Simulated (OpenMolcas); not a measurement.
# A workflow on Si

Aim: a series of 9 runs (ROHF/def2-TZVP, CASSCF(4,4)/def2-TZVP, CASPT2(4,4)/def2-TZVP, CASPT2[IPEA 0](4,4)/def2-TZVP, SC-NEVPT2(4,4)/def2-TZVP, PC-NEVPT2(4,4)/def2-TZVP, MC-PDFT[tPBE](4,4)/def2-TZVP, MC-PDFT[ftPBE](4,4)/def2-TZVP, and more) of Si. 

Program for the calculation: OpenMolcas 26.06.

50 further runs of the same task are left out: 50 set aside as unsound or not needed.

## Step 1: The energy at ROHF/def2-TZVP (run 1)

File step1.inp:

```
>>> EXPORT MOLCAS_PRINT=2

&gateway
  baslib
  $CurrDir
  coord
  1
  angstrom
  Si       0.000000       0.000000       0.000000
  basis
  def2-TZVP
  group
  NoSym

&seward

&scf
  uhf
  spin
  3
  prorbitals
  1

&rasscf
  fileorb
  $Project.UnaOrb
  spin
  3
  nactel
  2 0 0
  inactive
  6
  ras2
  2
  outorbitals
  Canonical
  orblisting
  Nothing
```

The basis set def2-TZVP is read from a file made from the Basis Set Exchange's data (not shown).

Launch:

```bash
$ export MOLCAS_MEM=1860
$ pymolcas step1.inp > step1.log
```

The log of the run:

```text
--- Start Module: gateway ---
[...]
--- Stop Module: gateway /rc=_RC_ALL_IS_WELL_ ---
[...]
      Basis functions           37
[...]
--- Start Module: scf ---
[...]
       Convergence after  20 Iterations
[...]
::    Total SCF energy                               -288.8507934926
[...]
      Total spin, S                                     1.0050242096
[...]
--- Stop Module: scf /rc=_RC_ALL_IS_WELL_ ---
--- Start Module: rasscf ---
[...]
      Number of active orbitals                  2
[...]
      Spin quantum number                      1.0
[...]
      Active orbitals                            2
[...]
      Number of CSFs                             1
[...]
      Number of root(s) required                 1
[...]
      Convergence after  7 iterations
[...]
      printout of CI-coefficients larger than  0.05 for root  1
      energy=    -288.846568
      conf/sym  11     Coeff  Weight
             1  uu   1.00000 1.00000
      Natural orbitals and occupation numbers for root  1
      sym 1:   1.000000   1.000000
      ************************************************************************************************************************
      *                                                    Final results                                                     *
[...]
::    RASSCF root number  1 Total energy:   -288.84656803
[...]
      Total electronic charge=   14.000000
      Total            charge=   -0.000000
[...]
      Dipole Moment (debye):
      Origin of the operator (angstrom)=    0.0000    0.0000    0.0000
                   X=  2.1656E-12               Y= -4.0451E-11               Z=  1.1482E-11           Total=  4.2105E-11
      Quadrupole Moment (debye*angstrom):
[...]
--- Stop Module: rasscf /rc=_RC_ALL_IS_WELL_ ---
[...]
```

It took 2.8 s on 1 thread of Arm Neoverse V1, shared host; peak memory 0.37 GiB.

## Step 2: The Si atom: the energy at CASSCF(4,4)/def2-TZVP (run 2)

File step2.inp:

```
>>> EXPORT MOLCAS_PRINT=2

&GATEWAY
  BasLib = $CurrDir
  Coord
  1
  angstrom
  Si       0.000000       0.000000       0.000000
  Basis = def2-TZVP
  Group = NoSym

&SEWARD

&RASSCF
  FileOrb = $CurrDir/step1.RasOrb
  Spin = 3
  Nactel = 4 0 0
  Inactive = 5
  Ras2 = 4
  OrbListing = Nothing
  OrbAppear = Compact
```

The basis set def2-TZVP is read from a file made from the Basis Set Exchange's data (not shown).

Run the same way, it converges to -288.85989 Eh (log not shown).

Runs 3 to 8 aren't shown in full; the table further down has their settings and results.

## Step 3: The Si atom: a single-point energy at MRCI(4,4)/def2-TZVP (run 9)

File step9.inp:

```
* Si MRCI
>>> EXPORT MOLCAS_PRINT=2

&GATEWAY
 BasLib = $CurrDir
 Coord
 1
 angstrom
 Si       0.000000       0.000000       0.000000
 Basis = def2-TZVP
 Group = NoSym

&SEWARD

&RASSCF
 FileOrb = $CurrDir/step2.RasOrb
 Spin = 3
 Nactel = 4 0 0
 Inactive = 5
 Ras2 = 4
 OrbListing = Nothing
 OrbAppear = Compact

&MOTRA
 LumOrb
 Frozen = 5

&GUGA
 Electrons = 4
 Spin = 3
 Inactive = 0
 Active = 4
 CIAll = 1

&MRCI
 SDCI
```

The basis set def2-TZVP is read from a file made from the Basis Set Exchange's data (not shown).

Run the same way, it converges to -288.92595 Eh (log not shown).

## Step 4: The series

```
run                          level   active rule  inactive  energy (Eh)  dipole moment (D) of the reference  wall time
  1                 ROHF/def2-TZVP             –         –  -288.846568                                0.00      2.8 s
  2          CASSCF(4,4)/def2-TZVP  full valence         5  -288.859887                                0.00      1.9 s
  3          CASPT2(4,4)/def2-TZVP  full valence         5  -288.908219                                0.00      1.9 s
  4  CASPT2[IPEA 0](4,4)/def2-TZVP  full valence         5  -288.917897                                0.00      1.9 s
  5       SC-NEVPT2(4,4)/def2-TZVP  full valence         5  -288.910825                                0.00      1.9 s
  6       PC-NEVPT2(4,4)/def2-TZVP  full valence         5  -288.911030                                0.00      1.9 s
  7   MC-PDFT[tPBE](4,4)/def2-TZVP  full valence         5  -289.213655                                0.00        2 s
  8  MC-PDFT[ftPBE](4,4)/def2-TZVP  full valence         5  -289.278830                                0.00      2.3 s
  9            MRCI(4,4)/def2-TZVP  full valence         5  -288.925951                                0.00      2.1 s
```

## Step 5: Outcome

| quantity | value |
| --- | --- |
| Si atom, run 9: total energy | -288.92595 Eh |
| Si atom, run 9: dipole moment (CASSCF density) | 0.00 D |

Below the ROHF energy at the same shape and in the same basis (def2-TZVP): CASSCF(4,4) -13.3 mEh; CASPT2(4,4) -61.7 mEh; CASPT2[IPEA 0](4,4) -71.3 mEh; SC-NEVPT2(4,4) -64.3 mEh; PC-NEVPT2(4,4) -64.5 mEh; MRCI(4,4) -79.4 mEh. Active-space methods hold only the correlation inside their space unless a perturbation or CI step follows. All runs together took 19 s, the longest 2.8 s.
